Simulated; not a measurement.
# ZrSb3: which structure is lowest, part 3 of 3

Aim: relax 2 candidate structures of ZrSb3 by the same steps and rank them by energy.

DFT PBE, scalar-relativistic, plane waves, PAW.

## (9) Relaxing cell and atoms (candidate B)

input.yaml reads:

```yaml
crystal:
  lattice:
    - [6.6029290652, 0.0, 0.0]
    - [-3.3014645326, 5.7183043099, 0.0]
    - [0.0, 0.0, 5.4501525956]
  atoms:
    - { symbol: Zr, position: [0.3333333333, 0.6666666667, 0.25] }
    - { symbol: Zr, position: [0.6666666667, 0.3333333333, 0.75] }
    - { symbol: Sb, position: [0.8198011324, 0.6396022648, 0.25] }
    - { symbol: Sb, position: [0.1801988676, 0.8198011324, 0.75] }
    - { symbol: Sb, position: [0.3603977352, 0.1801988676, 0.25] }
    - { symbol: Sb, position: [0.1801988676, 0.3603977352, 0.75] }
    - { symbol: Sb, position: [0.8198011324, 0.1801988676, 0.25] }
    - { symbol: Sb, position: [0.6396022648, 0.8198011324, 0.75] }
basis:
  ecutwfc: 420
kpoints:
  mp_grid: { grid: [6, 6, 8] }
hamiltonian:
  xc: pbe
scf:
  occupations: { method: gaussian, width: 0.1 }
output:
  forces: true
  stress: true
  eigenvalues: true
  write_density: true
  write_potential: true
  elf: true
  volumetric_format: npy
relax:
  adjacent_minimum: "off"
  f_tol: 0.01
  max_steps: 80
  cell: { stress_tol: 0.05 }
```

Command:

```console
$ dft run input.yaml --threads 1 --pin off --max-ram 2560MiB --backend cpu --events-out ev --progress --plain --runs-dir out
```

What it wrote:

```text
Warning: RAYON_NUM_THREADS=1 ignored (pool sized by the plan → 1); use --threads N
[... 9 set-up lines as earlier in the session ...]
Crystal: 8 atoms, lattice volume = 205.784 Å³
Basis set: ecut = 420 eV, 4003 PW (Γ), exchange–correlation on 90×90×80 points (8 copies of the dense FFT grid, shifted against one another)
Bands: 69, of which v1, the nominal top of the filled ones, is band 57 counted from 1 (56 counted from 0)
[... 2 set-up lines as earlier in the session ...]
k-points: 35 of 288
[... 8 set-up lines as earlier in the session ...]
SCF iter   1: F=—  HF=-47275.074137 eV  |F-HF|=—  |Δ(HF+E_count)|=         —  Δρ=2.47e-3  dr2=8.55e-3  ethr=1.77e-3  ⟨swp⟩=6.5  Hψ=9458  notcnv=0
preconditioner: auto → Kerker (q_TF=auto, 2.473 Å⁻¹)  [metal: Δε(μ)=0.001 eV  Ē_g=6.497 eV  σ=0.100 eV  W_gap=0.00  n_scr=46 (ndim 8)  ℏωp=16.0 eV  f_vac=0.000  D(μ)=7.10/eV (n_scr^D=58)]
SCF iter   2: F=—  HF=-47275.072525 eV  |F-HF|=—  |Δ(HF+E_count)|=   1.61e-3  Δρ=1.52e-3  dr2=2.99e-3  ethr=7.50e-6  ⟨swp⟩=2.1  Hψ=4788  notcnv=0
SCF iter   3: F=—  HF=-47275.074077 eV  |F-HF|=—  |Δ(HF+E_count)|=   1.55e-3  Δρ=4.85e-4  dr2=4.69e-4  ethr=2.63e-6  ⟨swp⟩=2.5  Hψ=3528  notcnv=0
SCF iter   4: F=—  HF=-47275.074087 eV  |F-HF|=—  |Δ(HF+E_count)|=   1.03e-5  Δρ=1.81e-4  dr2=5.59e-5  ethr=4.11e-7  ⟨swp⟩=2.0  Hψ=2936  notcnv=0
SCF iter   5: F=—  HF=-47275.073972 eV  |F-HF|=—  |Δ(HF+E_count)|=   1.15e-4  Δρ=3.38e-5  dr2=3.11e-6  ethr=4.91e-8  ⟨swp⟩=2.0  Hψ=4198  notcnv=0
SCF iter   6: F=—  HF=-47275.073973 eV  |F-HF|=—  |Δ(HF+E_count)|=   9.33e-7  Δρ=1.67e-5  dr2=5.32e-7  ethr=2.73e-9  ⟨swp⟩=2.0  Hψ=4209  notcnv=0
SCF iter   7: F=-47275.073973 eV  HF=-47275.073973 eV  |F-HF|=1.31e-8  |Δ(HF+E_count)|=   1.24e-7  Δρ=3.72e-6  dr2=4.76e-8  ethr=8.77e-11  ⟨swp⟩=13.3  Hψ=16592  notcnv=0
SCF 1 converged in 7 iterations: F = -47275.073973 eV  dr2 = 4.76e-8
relax step   1: F+E_penalty+E_count = -47275.07397275 eV  Δ(F+E_penalty+E_count) = +0.000e0 eV  max|allowed force component| = 3.195e-2 eV/Å  Δτ_max = 0.0000 Å  P = -0.243 GPa  Ω = 205.784 Å³  (7 SCF iters, dr2 threshold 1.00e-7 eV, accepted)
Crystal: 8 atoms, lattice volume = 204.096 Å³
Basis set: ecut = 420 eV, 3979 PW (Γ), exchange–correlation on 90×90×80 points (8 copies of the dense FFT grid, shifted against one another)
[... 2 set-up lines as earlier in the session ...]
iter 1 solved again at ethr=7.03e-6 eV; its pass at ethr=3.10e-3 eV (dr2=8.01e-3 eV) is discarded
SCF iter   1: F=—  HF=-47275.093909 eV  |F-HF|=—  |Δ(HF+E_count)|=         —  Δρ=1.52e-3  dr2=8.11e-3  ethr=7.03e-6  ⟨swp⟩=1.8  Hψ=12992  notcnv=0
preconditioner: auto → Kerker (q_TF=auto, 2.476 Å⁻¹)  [metal: Δε(μ)=0.004 eV  Ē_g=6.521 eV  σ=0.100 eV  W_gap=0.02  n_scr=46 (ndim 8)  ℏωp=16.0 eV  f_vac=0.000  D(μ)=7.72/eV (n_scr^D=70)]
SCF iter   2: F=—  HF=-47275.092267 eV  |F-HF|=—  |Δ(HF+E_count)|=   1.64e-3  Δρ=9.32e-4  dr2=3.28e-3  ethr=7.03e-6  ⟨swp⟩=1.0  Hψ=2415  notcnv=0
SCF iter   3: F=—  HF=-47275.091201 eV  |F-HF|=—  |Δ(HF+E_count)|=   1.07e-3  Δρ=1.40e-4  dr2=4.11e-5  ethr=2.87e-6  ⟨swp⟩=2.0  Hψ=3047  notcnv=0
SCF iter   4: F=—  HF=-47275.091099 eV  |F-HF|=—  |Δ(HF+E_count)|=   1.02e-4  Δρ=3.30e-5  dr2=2.87e-6  ethr=3.60e-8  ⟨swp⟩=2.0  Hψ=3255  notcnv=0
iter 5 did not close the SCF: its close was put off for the readings that it lacked (scf_convergence_deferred on its scf_iter line)
SCF iter   5: F=-47275.091099 eV  HF=-47275.091099 eV  |F-HF|=1.84e-7  |Δ(HF+E_count)|=   4.04e-7  Δρ=1.01e-5  dr2=5.07e-7  ethr=2.52e-9  ⟨swp⟩=2.9  Hψ=4470  notcnv=0
SCF iter   6: F=-47275.091099 eV  HF=-47275.091099 eV  |F-HF|=2.44e-8  |Δ(HF+E_count)|=   5.01e-9  Δρ=3.76e-6  dr2=7.25e-8  ethr=4.44e-10  ⟨swp⟩=7.3  Hψ=15245  notcnv=0
the search or the solves at the SCF's close seem to have found levels that the self-consistency loop had missed (the run counts 1). By its estimate they hold under 1e-12 electrons; where the run keeps them, the occupations were computed again with them
SCF 2 converged in 6 iterations: F = -47275.091099 eV  dr2 = 7.25e-8
relax step   2: F+E_penalty+E_count = -47275.09109927 eV  Δ(F+E_penalty+E_count) = -1.713e-2 eV  max|allowed force component| = 6.528e-2 eV/Å  Δτ_max = 0.0107 Å  P = +0.125 GPa  Ω = 204.096 Å³  energy of the carried Pulay correction = +3.533e-4 eV  (6 SCF iters, dr2 threshold 8.00e-7 eV, accepted)
Crystal: 8 atoms, lattice volume = 204.764 Å³
iter 1 solved again at ethr=6.29e-5 eV; its pass at ethr=3.10e-3 eV (dr2=7.17e-2 eV) is discarded
SCF iter   1: F=—  HF=-47275.082161 eV  |F-HF|=—  |Δ(HF+E_count)|=         —  Δρ=4.66e-3  dr2=7.16e-2  ethr=6.29e-5  ⟨swp⟩=1.0  Hψ=13559  notcnv=0
preconditioner: auto → Kerker (q_TF=auto, 2.475 Å⁻¹)  [metal: Δε(μ)=0.020 eV  Ē_g=6.471 eV  σ=0.100 eV  W_gap=0.11  n_scr=46 (ndim 8)  ℏωp=16.0 eV  f_vac=0.000  D(μ)=5.33/eV (n_scr^D=26)]
SCF iter   2: F=—  HF=-47275.069187 eV  |F-HF|=—  |Δ(HF+E_count)|=   1.30e-2  Δρ=2.86e-3  dr2=2.94e-2  ethr=6.28e-5  ⟨swp⟩=1.0  Hψ=2417  notcnv=0
SCF iter   3: F=—  HF=-47275.060377 eV  |F-HF|=—  |Δ(HF+E_count)|=   8.81e-3  Δρ=4.38e-4  dr2=4.69e-4  ethr=2.58e-5  ⟨swp⟩=2.0  Hψ=2881  notcnv=0
SCF iter   4: F=—  HF=-47275.060217 eV  |F-HF|=—  |Δ(HF+E_count)|=   1.60e-4  Δρ=7.31e-5  dr2=9.80e-6  ethr=4.11e-7  ⟨swp⟩=2.0  Hψ=3151  notcnv=0
iter 5 did not close the SCF: its close was put off for the readings that it lacked (scf_convergence_deferred on its scf_iter line)
SCF iter   5: F=-47275.060219 eV  HF=-47275.060219 eV  |F-HF|=1.80e-7  |Δ(HF+E_count)|=   2.46e-6  Δρ=1.61e-5  dr2=4.84e-7  ethr=8.60e-9  ⟨swp⟩=2.6  Hψ=4195  notcnv=0
SCF iter   6: F=-47275.060219 eV  HF=-47275.060219 eV  |F-HF|=3.01e-8  |Δ(HF+E_count)|=   2.56e-8  Δρ=4.62e-6  dr2=5.67e-8  ethr=4.25e-10  ⟨swp⟩=8.3  Hψ=16978  notcnv=0
SCF 3 converged in 6 iterations: F = -47275.060219 eV  dr2 = 5.67e-8
relax step   3: F+E_penalty+E_count = -47275.06021941 eV  Δ(F+E_penalty+E_count) = +3.088e-2 eV  max|allowed force component| = 2.513e-1 eV/Å  Δτ_max = 0.0562 Å  P = -0.869 GPa  Ω = 204.764 Å³  energy of the carried Pulay correction = +2.132e-4 eV  (6 SCF iters, dr2 threshold 7.22e-7 eV, rejected (line search))
[... 14 lines left out ...]
relax step   4: F+E_penalty+E_count = -47275.10094081 eV  Δ(F+E_penalty+E_count) = -9.842e-3 eV  max|allowed force component| = 1.699e-2 eV/Å  Δτ_max = 0.0151 Å  P = -0.019 GPa  Ω = 203.711 Å³  energy of the carried Pulay correction = +4.344e-4 eV  (9 SCF iters, accepted)
[... 12 lines left out ...]
relax step   5: F+E_penalty+E_count = -47275.10192276 eV  Δ(F+E_penalty+E_count) = -9.820e-4 eV  max|allowed force component| = 4.570e-3 eV/Å  Δτ_max = 0.0077 Å  P = +0.083 GPa  Ω = 203.098 Å³  energy of the carried Pulay correction = +5.635e-4 eV  (6 SCF iters, dr2 threshold 6.17e-8 eV, accepted)
[... 11 lines left out ...]
relax step   6: F+E_penalty+E_count = -47275.10205220 eV  Δ(F+E_penalty+E_count) = -1.294e-4 eV  max|allowed force component| = 4.781e-4 eV/Å  Δτ_max = 0.0025 Å  P = -0.009 GPa  Ω = 203.450 Å³  energy of the carried Pulay correction = +4.894e-4 eV  (6 SCF iters, dr2 threshold 3.49e-8 eV, accepted)
[... 1 set-up line as earlier in the session ...]
iter 1 solved again at ethr=2.32e-7 eV; its pass at ethr=3.10e-3 eV (dr2=2.64e-4 eV) is discarded
SCF iter   1: F=—  HF=-47275.101639 eV  |F-HF|=—  |Δ(HF+E_count)|=         —  Δρ=2.94e-5  dr2=1.91e-7  ethr=2.32e-7  ⟨swp⟩=3.3  Hψ=15919  notcnv=0
eigensolver tolerance schedule: the retry pair's looser diagonalisation over-reported the residual by 1378.81 of it (diagonalisation noise at 0.11 of the residual, at the tolerance the schedule requests for it); recorded, not acted on — ethr = c·dr2/N_el stays at c = 1.0e-1
preconditioner: auto → Kerker (q_TF=auto, 2.477 Å⁻¹)  [metal: Δε(μ)=0.038 eV  Ē_g=6.508 eV  σ=0.100 eV  W_gap=0.21  n_scr=46 (ndim 8)  ℏωp=16.0 eV  f_vac=0.000  D(μ)=6.25/eV (n_scr^D=46)]
SCF iter   2: F=—  HF=-47275.101524 eV  |F-HF|=—  |Δ(HF+E_count)|=   1.15e-4  Δρ=1.57e-5  dr2=5.68e-8  ethr=1.68e-10  ⟨swp⟩=2.8  Hψ=3941  notcnv=0
SCF iter   3: F=—  HF=-47275.101524 eV  |F-HF|=—  |Δ(HF+E_count)|=   3.92e-7  Δρ=5.88e-7  dr2=9.11e-10  ethr=4.98e-11  ⟨swp⟩=2.7  Hψ=4405  notcnv=0
SCF iter   4: F=—  HF=-47275.101524 eV  |F-HF|=—  |Δ(HF+E_count)|=  1.53e-10  Δρ=1.88e-7  dr2=1.82e-10  ethr=1.00e-12  ⟨swp⟩=2.1  Hψ=2802  notcnv=0
iter 5 did not close the SCF: its close was put off for the readings that it lacked (scf_convergence_deferred on its scf_iter line)
SCF iter   5: F=-47275.101524 eV  HF=-47275.101524 eV  |F-HF|=7.28e-12  |Δ(HF+E_count)|=  1.46e-11  Δρ=6.41e-8  dr2=1.65e-11  ethr=1.00e-12  ⟨swp⟩=1.0  Hψ=2415  notcnv=0
iter 6 did not close the SCF: its close was put off for the readings that it lacked (scf_convergence_deferred on its scf_iter line)
SCF iter   6: F=-47275.101524 eV  HF=-47275.101524 eV  |F-HF|=0.00e0  |Δ(HF+E_count)|=    0.00e0  Δρ=2.53e-8  dr2=2.79e-12  ethr=1.00e-12  ⟨swp⟩=1.0  Hψ=2415  notcnv=0
iter 7 did not close the SCF: its close was put off for the readings that it lacked (scf_convergence_deferred on its scf_iter line)
SCF iter   7: F=-47275.101524 eV  HF=-47275.101524 eV  |F-HF|=7.28e-12  |Δ(HF+E_count)|=    0.00e0  Δρ=6.58e-9  dr2=1.42e-13  ethr=1.00e-12  ⟨swp⟩=1.0  Hψ=2415  notcnv=0
iter 8 did not close the SCF: its close was put off for the readings that it lacked (scf_convergence_deferred on its scf_iter line)
SCF iter   8: F=-47275.101524 eV  HF=-47275.101524 eV  |F-HF|=1.46e-11  |Δ(HF+E_count)|=    0.00e0  Δρ=1.38e-9  dr2=3.02e-15  ethr=1.00e-12  ⟨swp⟩=1.0  Hψ=2415  notcnv=0
SCF iter   9: F=-47275.101524 eV  HF=-47275.101524 eV  |F-HF|=2.91e-11  |Δ(HF+E_count)|=    0.00e0  Δρ=4.71e-10  dr2=1.21e-15  ethr=1.00e-12  ⟨swp⟩=3.0  Hψ=7473  notcnv=0
SCF 7 converged in 9 iterations: F = -47275.101524 eV  dr2 = 1.21e-15
relax step   7: F+E_penalty+E_count = -47275.10152439 eV  Δ(F+E_penalty+E_count) = +5.278e-4 eV  max|allowed force component| = 4.759e-4 eV/Å  Δτ_max = 0.0000 Å  P = -0.008 GPa  Ω = 203.450 Å³  stress off target by 1.57e-2 GPa  SCF on the basis re-selected at this cell (its energy is not comparable with the rows above)  (9 SCF iters)
basis re-selected at this cell: Δ(F+E_penalty+E_count) = +5.278e-4 eV, ΔP = +0.000 GPa vs the last step (what re-selecting the basis moved, of the pressure what is left beyond the Pulay correction that the steps carried, after the strain that the cell walked since its last selection, with what the two solves' SCF thresholds leave and, on support functions, any second-order correction that the steps lacked; it is no measure of the basis error at this ecutwfc). This SCF's stress stands 1.57e-2 GPa from its target on what of the cell is left free (relax.cell.stress_tol is 5.00e-2 GPa) and its largest allowed force component is 4.76e-4 eV/Å (relax.f_tol is 1.00e-2 eV/Å): within both
SCF converged after 9 iterations
Free energy (F): -47275.101524 eV
Harris-Foulkes:  -47275.101524 eV  (|F-HF|=2.91e-11)
Internal energy: -47275.070259 eV  (E = F + TS)
E sigma→0 (E₀):  -47275.085892 eV
Entropy (-TS):   -0.031266 eV (-3.908 meV/atom)
Fermi energy:    12.816578 eV
--- Per-component energies (eV) ---
  E_band       = -1010.398238
  E_kinetic    = 1906.827979
  E_local      = -9850.067544  (includes V_loc(G=0)·N_el)
  E_nonlocal   = 2334.393783
  E_hartree    = 4343.256398
  E_xc         = -1155.349840
  E_vxc        = -961.395743  (∫ρ·V_xc dr)
  E_paw        = -33359.932365  (= ΣΔE_a)
  E_vpaw       = -3126.669550  (= ΣTr[D̂ρ^β])
  E_aug_tail   = 0.000040  (compensation charges beyond the density's cutoff)
  E_ewald      = -11494.198710
  E_smearing   = -0.031266  (= −TS)
  E_closure    = 0.000000  (closes the sum)
  Σ components = -47275.101524   (vs F -47275.101524, Δ=0.00e0)
--- Forces (eV/Å), atoms counted from 1 ---
  atom   1  Zr     0.00000000     0.00000000    -0.00000000
  atom   2  Zr    -0.00000000     0.00000000     0.00000000
  atom   3  Sb     0.00000000     0.00047587     0.00000000
  atom   4  Sb    -0.00041211     0.00023793     0.00000000
  atom   5  Sb    -0.00041211    -0.00023793    -0.00000000
  atom   6  Sb     0.00000000    -0.00047587    -0.00000000
  atom   7  Sb     0.00041211    -0.00023793    -0.00000000
  atom   8  Sb     0.00041211     0.00023793     0.00000000
  max |Σ_I F_I| component: 1.39e-17 eV/Å
--- Stress (GPa, compression-positive) ---
       -0.015684       0.000000       0.000000
        0.000000      -0.015684      -0.000000
        0.000000      -0.000000       0.006438
  P = ⅓ Tr σ = -0.0083 GPa (-0.083 kbar)
--- Band table (eV; the first three rows and the last of 35) ---
  k-point 0: bands = ["-37.0858", "-37.0851", "-16.4797", "-16.4586", "-16.4432", "-16.4432", "-16.4318", "-16.4284", "-16.4284", "-16.3971", "-16.3745", "-16.3745", "-16.3511", "-16.3511", "-16.3453", "-16.3449", "-16.3449", "-16.3384", "-16.3384", "-16.3362", "-16.3362", "-16.3358", "-16.3308", "-16.3134", "-16.3134", "-16.3000", "-16.3000", "-16.2947", "-16.2947", "-16.2882", "-16.2827", "-16.2692", "-15.1270", "-15.1270", "-15.1173", "-15.1173", "-15.0287", "-15.0182", "0.1792", "2.4898", "3.6973", "3.6973", "4.7564", "4.7564", "6.7892", "7.5533", "8.4245", "9.5295", "9.5295", "10.1230", "10.1230", "10.1797", "10.1797", "10.6899", "10.6899", "12.8547", "13.0122", "13.0599", "13.0599", "13.5867", "13.6629", "14.0767", "14.0767", "14.9317", "14.9317", "15.0590", "15.4769", "15.6158", "16.0074"]
  k-point 1: bands = ["-37.0858", "-37.0852", "-16.4789", "-16.4595", "-16.4427", "-16.4427", "-16.4294", "-16.4291", "-16.4291", "-16.3980", "-16.3743", "-16.3743", "-16.3536", "-16.3536", "-16.3454", "-16.3450", "-16.3450", "-16.3386", "-16.3386", "-16.3358", "-16.3338", "-16.3338", "-16.3286", "-16.3115", "-16.3115", "-16.3038", "-16.3038", "-16.2922", "-16.2922", "-16.2884", "-16.2828", "-16.2712", "-15.1267", "-15.1267", "-15.1177", "-15.1177", "-15.0295", "-15.0198", "0.2495", "2.3817", "3.7411", "3.7411", "4.7292", "4.7292", "6.8498", "7.3549", "8.8047", "9.0481", "9.0481", "9.5817", "9.5817", "10.8218", "10.8218", "11.3496", "11.3496", "12.2497", "13.0457", "13.0814", "13.0814", "13.4555", "13.7402", "14.0419", "14.0419", "14.4804", "14.9368", "14.9368", "15.7631", "15.7631", "16.3443"]
  k-point 2: bands = ["-37.0857", "-37.0852", "-16.4767", "-16.4618", "-16.4413", "-16.4413", "-16.4310", "-16.4310", "-16.4232", "-16.4006", "-16.3736", "-16.3736", "-16.3587", "-16.3587", "-16.3452", "-16.3444", "-16.3444", "-16.3392", "-16.3392", "-16.3364", "-16.3299", "-16.3299", "-16.3224", "-16.3098", "-16.3098", "-16.3063", "-16.3063", "-16.2900", "-16.2900", "-16.2895", "-16.2829", "-16.2761", "-15.1259", "-15.1259", "-15.1189", "-15.1189", "-15.0313", "-15.0240", "0.4554", "2.0806", "3.8668", "3.8668", "4.6414", "4.6414", "7.0114", "7.2051", "8.5499", "8.5499", "8.9765", "8.9765", "9.3541", "11.2356", "11.7891", "11.7891", "12.2778", "12.2778", "13.1326", "13.1442", "13.1442", "13.2754", "13.9547", "13.9547", "13.9691", "14.2127", "14.9594", "14.9594", "15.2801", "15.2801", "16.0234"]
  k-point 34: bands = ["-37.0854", "-37.0854", "-16.4517", "-16.4517", "-16.4240", "-16.4240", "-16.4154", "-16.4154", "-16.3951", "-16.3951", "-16.3760", "-16.3760", "-16.3650", "-16.3650", "-16.3583", "-16.3583", "-16.3535", "-16.3535", "-16.3520", "-16.3520", "-16.3224", "-16.3224", "-16.3138", "-16.3138", "-16.3131", "-16.3131", "-16.3124", "-16.3124", "-16.3072", "-16.3072", "-16.2883", "-16.2883", "-15.1139", "-15.1139", "-15.1130", "-15.1130", "-15.0288", "-15.0288", "1.9462", "1.9462", "2.8417", "2.8417", "3.8535", "3.8535", "8.4091", "8.4091", "8.9382", "8.9382", "9.0607", "9.0607", "11.0633", "11.0633", "11.6088", "11.6088", "12.2604", "12.2604", "12.3644", "12.3644", "12.7064", "12.7064", "13.7327", "13.7327", "14.4058", "14.4058", "14.7094", "14.7094", "15.7181", "15.7181", "16.0198"]
--- Relaxed structure (6 steps of the walk, 5 accepted, 1 SCFs on fresh bases) ---
  F+E_penalty+E_count = -47275.10152439 eV   max|allowed force component| = 4.759e-4 eV/Å   (the final SCF, on the basis selected at the relaxed cell)
  cell:  # Å, volume = 203.4495 Å³
    - [6.493868443872768, -7.467095106847036e-33, -1.4359798282398147e-33]
    - [-3.246934221936384, 5.623855041227937, 5.949786441001792e-19]
    - [-1.1852783985404035e-33, 5.670779702768368e-19, 5.57081950630476]
  atoms:
    - { symbol: Zr, position: [0.33333333333333326, 0.6666666666666666, 0.25] }
    - { symbol: Zr, position: [0.6666666666666667, 0.3333333333333333, 0.7500000000000001] }
    - { symbol: Sb, position: [0.8225163236522011, 0.6450326473044022, 0.25] }
    - { symbol: Sb, position: [0.17748367634779896, 0.8225163236522011, 0.7500000000000001] }
    - { symbol: Sb, position: [0.35496735269559787, 0.17748367634779888, 0.25] }
    - { symbol: Sb, position: [0.17748367634779888, 0.35496735269559776, 0.7500000000000001] }
    - { symbol: Sb, position: [0.8225163236522011, 0.17748367634779888, 0.25] }
    - { symbol: Sb, position: [0.6450326473044024, 0.8225163236522011, 0.7500000000000001] }
```

Wall time 4.3 min (1 thread of Arm Neoverse V2, shared host); peak memory 0.68 GiB.

The steps of the relaxation:

| step | E - E(step 1) (eV/cell) | largest force component (eV/Å) | pressure (GPa) | volume (Å³) |
| --- | --- | --- | --- | --- |
| 1 | 0.0000 | 0.0319 | -0.24 | 205.78 |
| 2 | -0.0171 | 0.0653 | 0.12 | 204.10 |
| 3 | 0.0138 | 0.2513 | -0.87 | 204.76 |
| 4 | -0.0270 | 0.0170 | -0.02 | 203.71 |
| 5 | -0.0280 | 0.0046 | 0.08 | 203.10 |
| 6 | -0.0281 | 0.0005 | -0.01 | 203.45 |
| 7 | -0.0276 | 0.0005 | -0.01 | 203.45 |

Step 1 is the start. Step 7 repeats the geometry before it on a plane-wave basis chosen anew for that cell, so its energy need not be comparable with the rows above. Step 3 was tried and not accepted.

|  | before | after | change |
| --- | --- | --- | --- |
| a (Å) | 6.603 | 6.494 | -1.7 % |
| b (Å) | 6.603 | 6.494 | -1.7 % |
| c (Å) | 5.450 | 5.571 | +2.2 % |
| volume (Å³/atom) | 25.72 | 25.43 | -1.1 % |
| shortest distance (Å) | 3.033 | 3.036 | +0.1 % |
| space group (0.01 Å) | P6_3/mmc | P6_3/mmc | same |

The run keeps the 24 symmetry operations of the start, so it could not have lowered the symmetry.

Density in a lattice plane of the grid's cell (edges 6.49 and 6.49 Å, at 0.250 of the third edge), which holds Zr and Sb.

Ten even steps from ' ' (0.09 e/Å³) to '@' (20.21 e/Å³):
```
                                                
                                                
                                                
                                                
              ........                  ......  
            ..........                ::++++::  
            ..........              --%%@@++..  
          ..........              ..==##++::    
            ....                    ..::..      
                                                
                                                
                                                
                                                
                                                
                ::==--..              ..----::  
              ::##@@++..            ::**@@**::  
            ..++@@##::            ..==%%%%--    
            ..----..              ..::--::      
                                                
                                                
```
Columns run along the first of these edges and rows up along the second, over one cell in 24 and 20 even steps from the bottom left corner. Atoms in the plane (fractional): Zr at (0.33, 0.67), Sb at (0.82, 0.65), Sb at (0.35, 0.18), Sb at (0.82, 0.18).

ELF in the same plane.

Ten even steps from '0' (0.00) to '9' (0.79):
```
333456677542346776654333
443345543211124555433455
554333211343211233455555
565421147998411235655444
566311599999511466542124
576226982499513675300013
674149941697225753000014
752169978983146642000135
531259999621356542112346
432135553223455443334455
553111112355555444444555
775321246765554444444556
676433576544444433444445
566435654323344334433234
565356531001334444310013
554455310001344443100014
543554200013444442000035
434554200134555442001355
324554333455555544334554
224555555665456655555542
```
Columns run along the first of these edges and rows up along the second, over one cell in 24 and 20 even steps from the bottom left corner. Atoms in the plane (fractional): Zr at (0.33, 0.67), Sb at (0.82, 0.65), Sb at (0.35, 0.18), Sb at (0.82, 0.18).

Both are smooth fields of the valence electrons: close to the nuclei they are not physical.

The highest ELF values outside the cores: 0.59 on the Sb–Zr line, 1.4 Å from Sb; 0.48 beside Sb, off the lines to its neighbours, 1.3 Å from Sb.

## (10) Ranking

What follows sums up all 3 parts.

Formation energies count from the elements, computed with the same settings in runs not shown here.

```
candidate                                   start  space group at the end  atoms  volume (Å³/atom)  energy above the lowest (meV/atom)  gap on the mesh (eV)  formation energy (eV/atom)
        B  Ni3Sn (D0_19) type (P6_3/mmc, No. 194)                P6_3/mmc      8             25.43                                 0.0                  0.00                      -0.061
        A      Cu3Au (L1_2) type (Pm-3m, No. 221)                   Pm-3m      4             25.40                               110.0                  0.00                      +0.049
```

B (P6_3/mmc) is lowest, 110 meV/atom under A. The ranking holds among these candidates alone. With -0.06 eV/atom the lowest lies under the elements, which doesn't yet make it stable against other compounds of them. The runs treat Sb without spin-orbit coupling.
